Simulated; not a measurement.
## H8NSi3 (charge -1), SMILES [SiH2-]N([SiH3])[SiH3]: a single point in a Gaussian basis, step by step

Program: the DFT code, driven from Python.

The cells in order, each with its output:

**Cell 1**
```python
import dft as az
```

**Cell 2**
```python
geometry_ang = [
    ("Si", [-1.376, 1.1188, 0.2813]),
    ("N", [-0.1653, 0.304, -0.5678]),
    ("Si", [-0.2723, -1.363, -0.331]),
    ("Si", [1.351, 0.8642, -0.0851]),
    ("H", [-2.6965, 0.783, -0.2997]),
    ("H", [-1.3559, 0.7605, 1.7208]),
    ("H", [0.7616, -2.0451, -1.145]),
    ("H", [-1.5916, -1.852, -0.797]),
    ("H", [-0.0847, -1.7229, 1.0964]),
    ("H", [1.598, 0.601, 1.3539]),
    ("H", [1.4234, 2.3264, -0.3242]),
    ("H", [2.4083, 0.2251, -0.9025]),
]
system = az.Crystal.molecule()
for symbol, xyz in geometry_ang:
    system = system.atom(symbol, xyz)
```

**Cell 3**
```python
setup = (
    system.calculation()
    .basis(gaussian="aug-cc-pVDZ")
    .functional("R2SCAN0")
    .charge(-1)
)
print(setup.to_yaml())
done = setup.run(threads=1, backend="cpu")
report = done.report
```
Output:
```text
crystal:
  periodic: [false, false, false]
  atoms:
    - { symbol: Si, position_ang: [-1.376, 1.1188, 0.2813] }
    - { symbol: "N", position_ang: [-0.1653, 0.304, -0.5678] }
    - { symbol: Si, position_ang: [-0.2723, -1.363, -0.331] }
    - { symbol: Si, position_ang: [1.351, 0.8642, -0.0851] }
    - { symbol: H, position_ang: [-2.6965, 0.783, -0.2997] }
    - { symbol: H, position_ang: [-1.3559, 0.7605, 1.7208] }
    - { symbol: H, position_ang: [0.7616, -2.0451, -1.145] }
    - { symbol: H, position_ang: [-1.5916, -1.852, -0.797] }
    - { symbol: H, position_ang: [-0.0847, -1.7229, 1.0964] }
    - { symbol: H, position_ang: [1.598, 0.601, 1.3539] }
    - { symbol: H, position_ang: [1.4234, 2.3264, -0.3242] }
    - { symbol: H, position_ang: [2.4083, 0.2251, -0.9025] }
basis:
  gaussian:
    orbitals: aug-cc-pVDZ
hamiltonian:
  xc: r2scan0
total_charge: -1.0
```

**Cell 4**
```python
report["positions_ang"]
```
Output:
```text
[[-1.376, 1.1188, 0.2813], [-0.1653, 0.304, -0.5678], [-0.2723, -1.363, -0.331],
 [1.351, 0.8642, -0.0851], [-2.6965, 0.783, -0.2997], [-1.3559, 0.7605, 1.7208],
 [0.7616, -2.0451, -1.145], [-1.5916, -1.852, -0.797], [-0.0847, -1.7229, 1.0964],
 [1.598, 0.601, 1.3539], [1.4234, 2.3264, -0.3242], [2.4083, 0.2251, -0.9025]]
```

**Cell 5**
```python
report["reference_energy_ev"]
```
Output:
```text
-25249.69569364872
```

**Cell 6**
```python
report["n_occupied"], report["n_virtual"]
```
Output:
```text
([29, 29], [147, 147])
```

**Cell 7**
```python
print("reference energy %16.6f eV" % report["reference_energy_ev"])
print("total energy     %16.6f eV" % report["free_energy_ev"])
print("occupied orbitals outside the frozen core (up, down):", report["n_occupied"], " frozen:", report["n_frozen"], " virtual:", report["n_virtual"])
```
Output:
```text
reference energy    -25249.695694 eV
total energy        -25249.695694 eV
occupied orbitals outside the frozen core (up, down): [29, 29]  frozen: 0  virtual: [147, 147]
```

**Cell 8**
```python
state = report["mean_field"]["state"]
print(f"mean field: {state['energy']['hartree']:.7f} Ha, <S^2> = {abs(state['spin_squared']):.4f}, stability: {state.get('stability', {}).get('kind')}")
```
Output:
```text
mean field: -927.9092019 Ha, <S^2> = 0.0000, stability: minimum
```

Caveats:
- Total energies depend on the basis set; only differences at equal settings carry meaning.
- The geometry is a force-field or estimated start, not a minimum of this method, and the basis set is short of its limit.
- Wall time of the script: 20 s on 1 thread of Arm Neoverse V1, with other jobs on the host, peak memory 0.5 GiB.
